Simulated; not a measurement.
**HfPd2: one candidate structure**

Aim: relax HfPd2 from this start, cadmium chloride type (R-3m, No. 166), and see where it ends.

Program: an electronic-structure code. Level of theory: DFT PBE, scalar-relativistic, plane waves, PAW. These are calculated values, not measurements.

1 further run of the same task is left out (it didn't finish).

## Step 1: Starting point

It takes space group R-3m (No. 166, trigonal). The conventional cell has a = 3.397 Å, b = 3.397 Å, c = 15.389 Å, α = 90.00°, β = 90.00°, γ = 120.00°. Hf (site symmetry -3m) is surrounded by 6 Pd at 2.34 Å. Pd (site symmetry 3m) is surrounded by 3 Hf at 2.34 Å.

Coordinates:

```xyz
3
Lattice="1.6984 0.9806 5.1296 -1.6984 0.9806 5.1296 0.0000 -1.9612 5.1296" Properties=species:S:1:pos:R:3 pbc="T T T"
Hf    0.0000    0.0000    0.0000
Pd    0.0000    0.0000   11.5417
Pd    0.0000    0.0000    3.8472
```

## Step 2: Quick check of gap, pressure and forces

Input file input.yaml:

```yaml
crystal:
  lattice:
    - [1.6984151428, 0.9805804399, 5.1296482078]
    - [-1.6984151428, 0.9805804399, 5.1296482078]
    - [0.0, -1.9611608798, 5.1296482078]
  atoms:
    - { symbol: Hf, position: [0.0, 0.0, 0.0] }
    - { symbol: Pd, position: [0.75, 0.75, 0.75] }
    - { symbol: Pd, position: [0.25, 0.25, 0.25] }
basis:
  ecutwfc: 420
kpoints:
  mp_grid: { grid: [6, 6, 6] }
hamiltonian:
  xc: pbe
scf:
  occupations: { method: gaussian, width: 0.1 }
  lower_state_search: "off"
output:
  forces: true
  stress: true
  eigenvalues: true
```

On the command line:

```
dft run input.yaml --threads 1 --pin off --max-ram 2560MiB --backend cpu --events-out ev --progress --plain --runs-dir out
```

The program printed, shortened:

```text
Warning: RAYON_NUM_THREADS=1 ignored (pool sized by the plan → 1); use --threads N
[...]
Pseudopotentials: kind: paw
Pseudopotential: Hf, paw, valence charge 26, recommended cutoff 420 eV (normal), Hf.paw
Pseudopotential: Pd, paw, valence charge 18, recommended cutoff 420 eV (normal), Pd.paw
Functional definition: PBE
[...]
Crystal: 3 atoms, lattice volume = 51.259 Å³
Basis set: ecut = 420 eV, 1025 PW (Γ), FFT grids on a1−a3, a2−a3, a3, exchange–correlation on 48×48×80 points (8 copies of the dense FFT grid, shifted against one another)
Bands: 38, of which v1, the nominal top of the filled ones, is band 31 counted from 1 (30 counted from 0)
Symmetry: 12 space group operations
[...]
SCF iter   7: F=-29664.822967 eV  HF=-29664.822967 eV  |F-HF|=9.86e-8  |Δ(HF+E_count)|=   1.35e-7  Δρ=8.98e-6  dr2=5.21e-8  ethr=1.61e-10  ⟨swp⟩=6.4  Hψ=4854  notcnv=0
[...]
SCF converged after 7 iterations
Free energy (F): -29664.822967 eV
[...]
E sigma→0 (E₀):  -29664.821123 eV
Entropy (-TS):   -0.003689 eV (-1.230 meV/atom)
Fermi energy:    20.747306 eV
[...]
--- Forces (eV/Å), atoms counted from 1 ---
  atom   1  Hf    -0.00000000    -0.00000000    -0.00000000
  atom   2  Pd     0.00000000     0.00000000     7.60415402
  atom   3  Pd    -0.00000000    -0.00000000    -7.60415402
[...]
--- Stress (GPa, compression-positive) ---
       53.066277      -0.000000       0.000000
       -0.000000      53.066277       0.000000
        0.000000       0.000000      52.425290
  P = ⅓ Tr σ = 52.8526 GPa (528.526 kbar)
--- Band table (eV; the first three rows and the last of 32) ---
[...]
```

Run time: 3.1 s. Hardware: 1 thread of Arm Neoverse V1, shared host; peak memory 0.31 GiB.

The probe gives pressure 52.9 GPa, largest force 7.60 eV/Å, gap on this mesh none (metal). With stress or forces this large, a rough relaxation on a coarse mesh goes ahead of the careful one.

## Step 3: A loose first relaxation

input.yaml, as its differences from that of step 2:

```diff
@@ -22 +22,6 @@
   eigenvalues: true
+relax:
+  adjacent_minimum: "off"
+  f_tol: 0.04
+  max_steps: 70
+  cell: { stress_tol: 0.4 }
```

On the command line:

```
dft run input.yaml --threads 1 --pin off --max-ram 2560MiB --backend cpu --events-out ev --progress --plain --runs-dir out
```

The program printed:

```text
Warning: RAYON_NUM_THREADS=1 ignored (pool sized by the plan → 1); use --threads N
basis.fft_grid_basis auto: the FFT boxes are laid along the combinations [[1, 0, -1], [0, 1, -1], [0, 0, 1]] of the cell's own vectors, 3.397, 3.397 and 5.492 Å long. The dense box has 24×24×40 points. Along the cell's own vectors, as sized, it would have 40×40×40, 2.78 times as many. Of the 12 symmetry operations that the crystal satisfies within crystal.symmetry.tolerance (time reversal apart; of a slab, those that keep its plane) the dense box along the cell's own vectors carries 12, and the one as laid loses 8 of those. basis.fft_grid_basis: typed keeps the cell's own vectors: state it where this run's energies or levels are differenced outside the engine with another run's, or held beside a run that keeps those vectors.
Engine: dft, aarch64-unknown-linux-gnu
Pseudopotentials: kind: paw
Pseudopotential: Hf, paw, valence charge 26, recommended cutoff 420 eV (normal), Hf.paw
Pseudopotential: Pd, paw, valence charge 18, recommended cutoff 420 eV (normal), Pd.paw
Functional definition: PBE
  parameter kappa = 0.804
  parameter beta = 0.06672455060314922
  exchange = pbe_x(kappa = kappa, mu = beta*pi^2/3)
  correlation = pbe_c(beta = beta)
Crystal: 3 atoms, lattice volume = 51.259 Å³
Basis set: ecut = 420 eV, 1025 PW (Γ), FFT grids on a1−a3, a2−a3, a3, exchange–correlation on 48×48×80 points (8 copies of the dense FFT grid, shifted against one another)
Bands: 38, of which v1, the nominal top of the filled ones, is band 31 counted from 1 (30 counted from 0)
Symmetry: 12 space group operations
Space group: R-3m (ITA 166), of the structure as read, at distance tolerance 3.7e-5 Å
k-points: 32 of 216
Non-local potential: Hf, projectors of the file, l = 0: 3, l = 1: 2, l = 2: 2, l = 3: 3
Non-local potential: Pd, projectors of the file, l = 0: 2, l = 1: 2, l = 2: 2, l = 3: 1
PAW form: soft (Blöchl's): semilocal exchange-correlation on the pseudo side does not see the compensation charge
PAW one-centre angular grid: Hf, 590 points (default); XC on 64 Gauss nodes
PAW one-centre angular grid: Pd, 590 points (default); XC on 64 Gauss nodes
Initial density: superposition of atomic densities (neutral atoms: chi_scale 0, normalization atom), corrected by the library's trained network
Initial wavefunctions: pseudopotential atomic-orbital guess
Functional: x = pbe(κ = 0.804, μ = 0.2195149727645171), c = pbe(β = 0.06672455060314922)
SCF iter   1: F=—  HF=-29664.827396 eV  |F-HF|=—  |Δ(HF+E_count)|=         —  Δρ=6.25e-3  dr2=2.65e-2  ethr=1.77e-3  ⟨swp⟩=5.4  Hψ=4489  notcnv=0
preconditioner: auto → LDOS  [insulator: Δε(μ)=0.127 eV  Ē_g=14.367 eV  σ=0.100 eV  W_gap=0.60  n_scr=22 (ndim 8)  ℏωp=34.4 eV  f_vac=0.014  D(μ)=0.79/eV (n_scr^D=2)  ε∞_Penn≈6.7  β→1.0]
SCF iter   2: F=—  HF=-29664.829995 eV  |F-HF|=—  |Δ(HF+E_count)|=   2.60e-3  Δρ=5.11e-3  dr2=3.34e-2  ethr=4.28e-5  ⟨swp⟩=2.0  Hψ=2242  notcnv=0  defer=38
SCF iter   3: F=—  HF=-29664.824470 eV  |F-HF|=—  |Δ(HF+E_count)|=   5.53e-3  Δρ=2.86e-3  dr2=6.83e-3  ethr=4.28e-5  ⟨swp⟩=2.0  Hψ=1870  notcnv=0  defer=38
SCF iter   4: F=—  HF=-29664.823020 eV  |F-HF|=—  |Δ(HF+E_count)|=   1.45e-3  Δρ=4.07e-4  dr2=2.20e-4  ethr=1.10e-5  ⟨swp⟩=2.0  Hψ=1535  notcnv=0  defer=38
SCF iter   5: F=—  HF=-29664.822968 eV  |F-HF|=—  |Δ(HF+E_count)|=   5.27e-5  Δρ=1.94e-4  dr2=1.92e-5  ethr=3.55e-7  ⟨swp⟩=2.2  Hψ=1809  notcnv=0  defer=38
SCF iter   6: F=—  HF=-29664.822967 eV  |F-HF|=—  |Δ(HF+E_count)|=   6.49e-7  Δρ=2.53e-5  dr2=1.31e-7  ethr=3.10e-8  ⟨swp⟩=2.0  Hψ=1544  notcnv=0  defer=35
SCF iter   7: F=-29664.822967 eV  HF=-29664.822967 eV  |F-HF|=9.85e-8  |Δ(HF+E_count)|=   1.35e-7  Δρ=8.98e-6  dr2=5.20e-8  ethr=1.61e-10  ⟨swp⟩=8.2  Hψ=5093  notcnv=0
SCF 1 converged in 7 iterations: F = -29664.822967 eV  dr2 = 5.20e-8
relax step   1: F+E_penalty+E_count = -29664.82296702 eV  Δ(F+E_penalty+E_count) = +0.000e0 eV  max|allowed force component| = 7.604e0 eV/Å  Δτ_max = 0.0000 Å  P = +52.853 GPa  Ω = 51.259 Å³  (7 SCF iters, dr2 threshold 1.00e-7 eV, accepted)
Crystal: 3 atoms, lattice volume = 55.613 Å³
Basis set: ecut = 420 eV, 1079 PW (Γ), FFT grids on a1−a3, a2−a3, a3, exchange–correlation on 48×48×80 points (8 copies of the dense FFT grid, shifted against one another)
Initial density: handed on by an earlier stage of this run
Initial wavefunctions: those handed on with the density
iter 1 solved again at ethr=1.95e-3 eV; its pass at ethr=3.10e-3 eV (dr2=1.21e0 eV) is discarded
SCF iter   1: F=—  HF=-29668.115431 eV  |F-HF|=—  |Δ(HF+E_count)|=         —  Δρ=4.53e-2  dr2=1.22e0  ethr=1.95e-3  ⟨swp⟩=1.0  Hψ=5956  notcnv=0
preconditioner: auto → Resta (q_TF=auto, 2.778 Å⁻¹)  ε∞=6.9  [insulator: Δε(μ)=0.237 eV  Ē_g=13.629 eV  σ=0.100 eV  W_gap=0.90  n_scr=22 (ndim 8)  ℏωp=33.0 eV  f_vac=0.005  D(μ)=0.14/eV (n_scr^D=0)  ε∞_Penn≈6.9]
SCF iter   2: F=—  HF=-29667.850956 eV  |F-HF|=—  |Δ(HF+E_count)|=   2.64e-1  Δρ=2.59e-2  dr2=3.74e-1  ethr=1.95e-3  ⟨swp⟩=2.1  Hψ=1481  notcnv=0
SCF iter   3: F=—  HF=-29667.748146 eV  |F-HF|=—  |Δ(HF+E_count)|=   1.03e-1  Δρ=5.10e-3  dr2=2.96e-2  ethr=6.02e-4  ⟨swp⟩=2.0  Hψ=2074  notcnv=0  defer=6
SCF iter   4: F=—  HF=-29667.737333 eV  |F-HF|=—  |Δ(HF+E_count)|=   1.08e-2  Δρ=2.75e-3  dr2=3.94e-3  ethr=4.78e-5  ⟨swp⟩=2.0  Hψ=2171  notcnv=0  defer=9
SCF iter   5: F=—  HF=-29667.735663 eV  |F-HF|=—  |Δ(HF+E_count)|=   1.67e-3  Δρ=1.14e-3  dr2=5.12e-4  ethr=6.35e-6  ⟨swp⟩=2.0  Hψ=1615  notcnv=0  defer=9
SCF iter   6: F=—  HF=-29667.735619 eV  |F-HF|=—  |Δ(HF+E_count)|=   4.41e-5  Δρ=3.90e-4  dr2=8.40e-5  ethr=8.26e-7  ⟨swp⟩=2.2  Hψ=2032  notcnv=0  defer=9
SCF iter   7: F=—  HF=-29667.735596 eV  |F-HF|=—  |Δ(HF+E_count)|=   2.23e-5  Δρ=7.93e-5  dr2=3.33e-6  ethr=1.35e-7  ⟨swp⟩=2.2  Hψ=1653  notcnv=0  defer=9
SCF iter   8: F=—  HF=-29667.735597 eV  |F-HF|=—  |Δ(HF+E_count)|=   4.16e-7  Δρ=2.59e-5  dr2=4.25e-7  ethr=5.38e-9  ⟨swp⟩=2.0  Hψ=1830  notcnv=0  defer=9
SCF iter   9: F=-29667.735597 eV  HF=-29667.735597 eV  |F-HF|=3.33e-9  |Δ(HF+E_count)|=   1.87e-7  Δρ=4.84e-6  dr2=1.84e-8  ethr=4.84e-10  ⟨swp⟩=7.8  Hψ=5185  notcnv=0
SCF 2 converged in 9 iterations: F = -29667.735597 eV  dr2 = 1.84e-8
relax step   2: F+E_penalty+E_count = -29667.73559667 eV  Δ(F+E_penalty+E_count) = -2.913e0 eV  max|allowed force component| = 2.969e0 eV/Å  Δτ_max = 0.1991 Å  P = +14.047 GPa  Ω = 55.613 Å³  energy of the carried Pulay correction = -3.696e-3 eV  (9 SCF iters, dr2 threshold 3.00e-7 eV, accepted)
Crystal: 3 atoms, lattice volume = 54.241 Å³
Basis set: ecut = 420 eV, 1057 PW (Γ), FFT grids on a1−a3, a2−a3, a3, exchange–correlation on 48×48×80 points (8 copies of the dense FFT grid, shifted against one another)
iter 1 solved again at ethr=2.91e-3 eV; its pass at ethr=3.10e-3 eV (dr2=1.80e0 eV) is discarded
SCF iter   1: F=—  HF=-29668.764761 eV  |F-HF|=—  |Δ(HF+E_count)|=         —  Δρ=4.45e-2  dr2=1.81e0  ethr=2.91e-3  ⟨swp⟩=1.0  Hψ=6462  notcnv=0
preconditioner: auto → Resta (q_TF=auto, 2.790 Å⁻¹)  ε∞=7.0  [insulator: Δε(μ)=0.205 eV  Ē_g=13.646 eV  σ=0.100 eV  W_gap=0.84  n_scr=22 (ndim 8)  ℏωp=33.4 eV  f_vac=0.000  D(μ)=0.19/eV (n_scr^D=0)  ε∞_Penn≈7.0]
SCF iter   2: F=—  HF=-29668.434848 eV  |F-HF|=—  |Δ(HF+E_count)|=   3.30e-1  Δρ=2.22e-2  dr2=3.11e-1  ethr=2.91e-3  ⟨swp⟩=2.0  Hψ=1438  notcnv=0
SCF iter   3: F=—  HF=-29668.375164 eV  |F-HF|=—  |Δ(HF+E_count)|=   5.97e-2  Δρ=4.80e-3  dr2=1.56e-2  ethr=5.02e-4  ⟨swp⟩=2.0  Hψ=1936  notcnv=0  defer=26
SCF iter   4: F=—  HF=-29668.376735 eV  |F-HF|=—  |Δ(HF+E_count)|=   1.57e-3  Δρ=2.19e-3  dr2=1.75e-3  ethr=2.51e-5  ⟨swp⟩=2.0  Hψ=2164  notcnv=0  defer=26
SCF iter   5: F=—  HF=-29668.373021 eV  |F-HF|=—  |Δ(HF+E_count)|=   3.71e-3  Δρ=8.74e-4  dr2=4.81e-4  ethr=2.83e-6  ⟨swp⟩=2.3  Hψ=2116  notcnv=0  defer=26
SCF iter   6: F=—  HF=-29668.372913 eV  |F-HF|=—  |Δ(HF+E_count)|=   1.08e-4  Δρ=2.49e-4  dr2=4.45e-5  ethr=7.76e-7  ⟨swp⟩=2.0  Hψ=1780  notcnv=0  defer=26
SCF iter   7: F=—  HF=-29668.372910 eV  |F-HF|=—  |Δ(HF+E_count)|=   2.86e-6  Δρ=5.61e-5  dr2=1.80e-6  ethr=7.18e-8  ⟨swp⟩=2.0  Hψ=1854  notcnv=0  defer=26
SCF iter   8: F=-29668.372910 eV  HF=-29668.372910 eV  |F-HF|=6.25e-9  |Δ(HF+E_count)|=   1.53e-7  Δρ=1.22e-5  dr2=6.19e-8  ethr=4.84e-10  ⟨swp⟩=9.3  Hψ=5848  notcnv=0
SCF 3 converged in 8 iterations: F = -29668.372910 eV  dr2 = 6.19e-8
relax step   3: F+E_penalty+E_count = -29668.37290992 eV  Δ(F+E_penalty+E_count) = -6.373e-1 eV  max|allowed force component| = 1.468e-1 eV/Å  Δτ_max = 0.1945 Å  P = +6.907 GPa  Ω = 54.241 Å³  energy of the carried Pulay correction = -2.564e-3 eV  (8 SCF iters, dr2 threshold 3.00e-7 eV, accepted)
[... 13 lines left out ...]
relax step   4: F+E_penalty+E_count = -29668.39602907 eV  Δ(F+E_penalty+E_count) = -2.312e-2 eV  max|allowed force component| = 3.021e-1 eV/Å  Δτ_max = 0.0034 Å  P = -3.933 GPa  Ω = 58.292 Å³  energy of the carried Pulay correction = -5.825e-3 eV  (8 SCF iters, dr2 threshold 3.00e-7 eV, accepted)
[... 12 lines left out ...]
relax step   5: F+E_penalty+E_count = -29668.42504544 eV  Δ(F+E_penalty+E_count) = -2.902e-2 eV  max|allowed force component| = 4.513e-2 eV/Å  Δτ_max = 0.0136 Å  P = -0.270 GPa  Ω = 57.003 Å³  energy of the carried Pulay correction = -4.813e-3 eV  (7 SCF iters, dr2 threshold 3.00e-7 eV, accepted)
[... 10 lines left out ...]
relax step   6: F+E_penalty+E_count = -29668.42562224 eV  Δ(F+E_penalty+E_count) = -5.768e-4 eV  max|allowed force component| = 4.376e-3 eV/Å  Δτ_max = 0.0046 Å  P = +0.085 GPa  Ω = 56.814 Å³  energy of the carried Pulay correction = -4.663e-3 eV  (6 SCF iters, dr2 threshold 3.00e-7 eV, accepted)
Initial wavefunctions: pseudopotential atomic-orbital guess (no wavefunctions were taken with the density)
iter 1 solved again at ethr=4.10e-8 eV; its pass at ethr=3.10e-3 eV (dr2=2.54e-5 eV) is discarded
SCF iter   1: F=—  HF=-29668.428527 eV  |F-HF|=—  |Δ(HF+E_count)|=         —  Δρ=4.24e-4  dr2=5.55e-6  ethr=4.10e-8  ⟨swp⟩=3.1  Hψ=7204  notcnv=0
preconditioner: auto → Resta (q_TF=auto, 2.768 Å⁻¹)  ε∞=6.9  [insulator: Δε(μ)=0.190 eV  Ē_g=13.483 eV  σ=0.100 eV  W_gap=0.82  n_scr=22 (ndim 8)  ℏωp=32.7 eV  f_vac=0.000  D(μ)=0.48/eV (n_scr^D=2)  ε∞_Penn≈6.9]
SCF iter   2: F=—  HF=-29668.428753 eV  |F-HF|=—  |Δ(HF+E_count)|=   2.27e-4  Δρ=2.16e-4  dr2=1.64e-6  ethr=8.96e-9  ⟨swp⟩=2.0  Hψ=1760  notcnv=0
SCF iter   3: F=—  HF=-29668.428812 eV  |F-HF|=—  |Δ(HF+E_count)|=   5.85e-5  Δρ=1.01e-4  dr2=3.22e-7  ethr=2.64e-9  ⟨swp⟩=2.5  Hψ=1909  notcnv=0
SCF iter   4: F=—  HF=-29668.428828 eV  |F-HF|=—  |Δ(HF+E_count)|=   1.59e-5  Δρ=5.89e-6  dr2=7.41e-9  ethr=5.19e-10  ⟨swp⟩=2.0  Hψ=2111  notcnv=0
iter 5 did not close the SCF: its close was put off for the readings that it lacked (scf_convergence_deferred on its scf_iter line)
SCF iter   5: F=-29668.428828 eV  HF=-29668.428828 eV  |F-HF|=3.09e-10  |Δ(HF+E_count)|=   1.08e-8  Δρ=9.84e-7  dr2=4.72e-10  ethr=1.19e-11  ⟨swp⟩=2.0  Hψ=2146  notcnv=0
SCF iter   6: F=-29668.428828 eV  HF=-29668.428828 eV  |F-HF|=4.37e-11  |Δ(HF+E_count)|=  4.47e-10  Δρ=3.45e-7  dr2=7.54e-11  ethr=1.00e-12  ⟨swp⟩=2.2  Hψ=4248  notcnv=0
SCF 7 converged in 6 iterations: F = -29668.428828 eV  dr2 = 7.54e-11
relax step   7: F+E_penalty+E_count = -29668.42882773 eV  Δ(F+E_penalty+E_count) = -3.205e-3 eV  max|allowed force component| = 2.804e-3 eV/Å  Δτ_max = 0.0000 Å  P = +0.065 GPa  Ω = 56.814 Å³  stress off target by 8.28e-2 GPa  SCF on the basis re-selected at this cell (its energy is not comparable with the rows above)  (6 SCF iters)
basis re-selected at this cell: Δ(F+E_penalty+E_count) = -3.205e-3 eV, ΔP = -0.020 GPa vs the last step (what re-selecting the basis moved, of the pressure what is left beyond the Pulay correction that the steps carried, after the strain that the cell walked since its last selection, with what the two solves' SCF thresholds leave and, on support functions, any second-order correction that the steps lacked; it is no measure of the basis error at this ecutwfc). This SCF's stress stands 8.28e-2 GPa from its target on what of the cell is left free (relax.cell.stress_tol is 4.00e-1 GPa) and its largest allowed force component is 2.80e-3 eV/Å (relax.f_tol is 4.00e-2 eV/Å): within both
SCF converged after 6 iterations
Free energy (F): -29668.428828 eV
Harris-Foulkes:  -29668.428828 eV  (|F-HF|=4.37e-11)
Internal energy: -29668.426407 eV  (E = F + TS)
E sigma→0 (E₀):  -29668.427617 eV
Entropy (-TS):   -0.002421 eV (-0.807 meV/atom)
Fermi energy:    18.095275 eV
--- Per-component energies (eV) ---
  E_band       = -375.691016
  E_kinetic    = 1453.271814
  E_local      = -9471.409241  (includes V_loc(G=0)·N_el)
  E_nonlocal   = -811.361804
  E_hartree    = 4191.289516
  E_xc         = -638.001901
  E_vxc        = -690.007367  (∫ρ·V_xc dr)
  E_paw        = -14428.903582  (= ΣΔE_a)
  E_vpaw       = 761.236353  (= ΣTr[D̂ρ^β])
  E_aug_tail   = 0.000385  (compensation charges beyond the density's cutoff)
  E_ewald      = -9963.311595
  E_smearing   = -0.002421  (= −TS)
  E_closure    = -0.000000  (closes the sum)
  Σ components = -29668.428828   (vs F -29668.428828, Δ=0.00e0)
--- Forces (eV/Å), atoms counted from 1 ---
  atom   1  Hf     0.00000000     0.00000000     0.00000000
  atom   2  Pd    -0.00000000     0.00000000     0.00280401
  atom   3  Pd     0.00000000     0.00000000    -0.00280401
  max |Σ_I F_I| component: 1.85e-17 eV/Å
--- Stress (GPa, compression-positive) ---
        0.055741      -0.000000       0.000000
       -0.000000       0.055741      -0.000000
        0.000000      -0.000000       0.082766
  P = ⅓ Tr σ = 0.0647 GPa (0.647 kbar)
--- Band table (eV; the first three rows and the last of 32) ---
  k-point 0: bands = ["-66.4975", "-66.4727", "-44.2099", "-32.3818", "-32.2550", "-32.1944", "-32.1944", "-32.1381", "-32.1381", "-12.8726", "-12.7473", "-12.7473", "5.8112", "5.8448", "5.8503", "5.8503", "5.8578", "5.8578", "5.8619", "11.0295", "13.6505", "14.0199", "14.0988", "14.0988", "14.7625", "14.7625", "15.0869", "15.0869", "16.4097", "16.4097", "17.3223", "18.5886", "19.8861", "19.8861", "21.7532", "22.3014", "22.3014", "28.3240"]
  k-point 1: bands = ["-66.4957", "-66.4739", "-44.2067", "-32.3778", "-32.2722", "-32.1983", "-32.1879", "-32.1421", "-32.1373", "-12.8649", "-12.8150", "-12.7638", "5.8169", "5.8471", "5.8512", "5.8521", "5.8543", "5.8554", "5.8584", "11.6439", "13.7958", "14.0186", "14.2135", "14.2745", "14.5771", "14.9550", "15.2083", "15.2486", "15.8005", "16.3129", "17.8610", "18.1885", "19.6665", "20.4502", "21.9226", "21.9597", "22.9548", "28.7368"]
  k-point 2: bands = ["-66.4913", "-66.4770", "-44.2002", "-32.3658", "-32.3032", "-32.2057", "-32.1831", "-32.1495", "-32.1361", "-12.9474", "-12.8494", "-12.7965", "5.8274", "5.8357", "5.8427", "5.8537", "5.8577", "5.8617", "5.8620", "12.9933", "13.7294", "13.9401", "14.2531", "14.2783", "14.8086", "15.2193", "15.4199", "15.7568", "16.0926", "16.2833", "17.3531", "19.0489", "19.3314", "21.0588", "21.2902", "21.7974", "23.8762", "25.7044"]
  k-point 31: bands = ["-66.4974", "-66.4728", "-44.2099", "-32.3845", "-32.2520", "-32.1944", "-32.1944", "-32.1380", "-32.1380", "-12.8751", "-12.7472", "-12.7472", "5.8109", "5.8463", "5.8498", "5.8498", "5.8583", "5.8583", "5.8619", "12.1585", "13.0596", "13.2176", "14.1978", "14.1978", "14.5305", "14.5305", "15.5358", "15.5358", "15.7761", "15.8480", "15.8480", "20.2285", "20.4935", "20.4935", "22.1475", "22.1475", "23.3193", "28.9343"]
--- Relaxed structure (6 steps of the walk, 6 accepted, 1 SCFs on fresh bases) ---
  F+E_penalty+E_count = -29668.42882773 eV   max|allowed force component| = 2.804e-3 eV/Å   (the final SCF, on the basis selected at the relaxed cell)
  cell:  # Å, volume = 56.8140 Å³
    - [1.7211684903383242, 0.9937170912175332, 5.53628235959745]
    - [-1.7211684903383242, 0.9937170912175332, 5.53628235959745]
    - [1.759167189476547e-17, -1.9874341824350663, 5.53628235959745]
  atoms:
    - { symbol: Hf, position: [-6.012016265543535e-19, -6.012016265543545e-19, -6.012016265543552e-19] }
    - { symbol: Pd, position: [0.775221576312491, 0.775221576312491, 0.775221576312491] }
    - { symbol: Pd, position: [0.22477842368750905, 0.22477842368750905, 0.22477842368750905] }
```

It took 26 s on 1 thread of Arm Neoverse V1, shared host; peak memory 0.33 GiB.

The steps of the relaxation:

```csv
step,energy from step 1 (eV/cell),largest force component (eV/Å),pressure (GPa),volume (Å³)
1,0.0000,7.6042,52.85,51.26
2,-2.9126,2.9692,14.05,55.61
3,-3.5499,0.1468,6.91,54.24
4,-3.5731,0.3021,-3.93,58.29
5,-3.6021,0.0451,-0.27,57.00
6,-3.6027,0.0044,0.08,56.81
7,-3.6059,0.0028,0.06,56.81
```

Step 1 is the start. Step 7 repeats the geometry before it on a plane-wave basis chosen anew for that cell, so its energy need not be comparable with the rows above.

Lengths and angles in the start's conventional setting:

|  | before | after | change |
| --- | --- | --- | --- |
| a (Å) | 3.397 | 3.442 | +1.3 % |
| b (Å) | 3.397 | 3.442 | +1.3 % |
| c (Å) | 15.389 | 16.609 | +7.9 % |
| volume (Å³/atom) | 17.09 | 18.94 | +10.8 % |
| shortest distance (Å) | 2.343 | 2.683 | +14.5 % |
| space group (0.01 Å) | R-3m | R-3m | same |

The run keeps the 12 symmetry operations of the start, so it could not have lowered the symmetry.

(Part 1 of 3 ends here.)
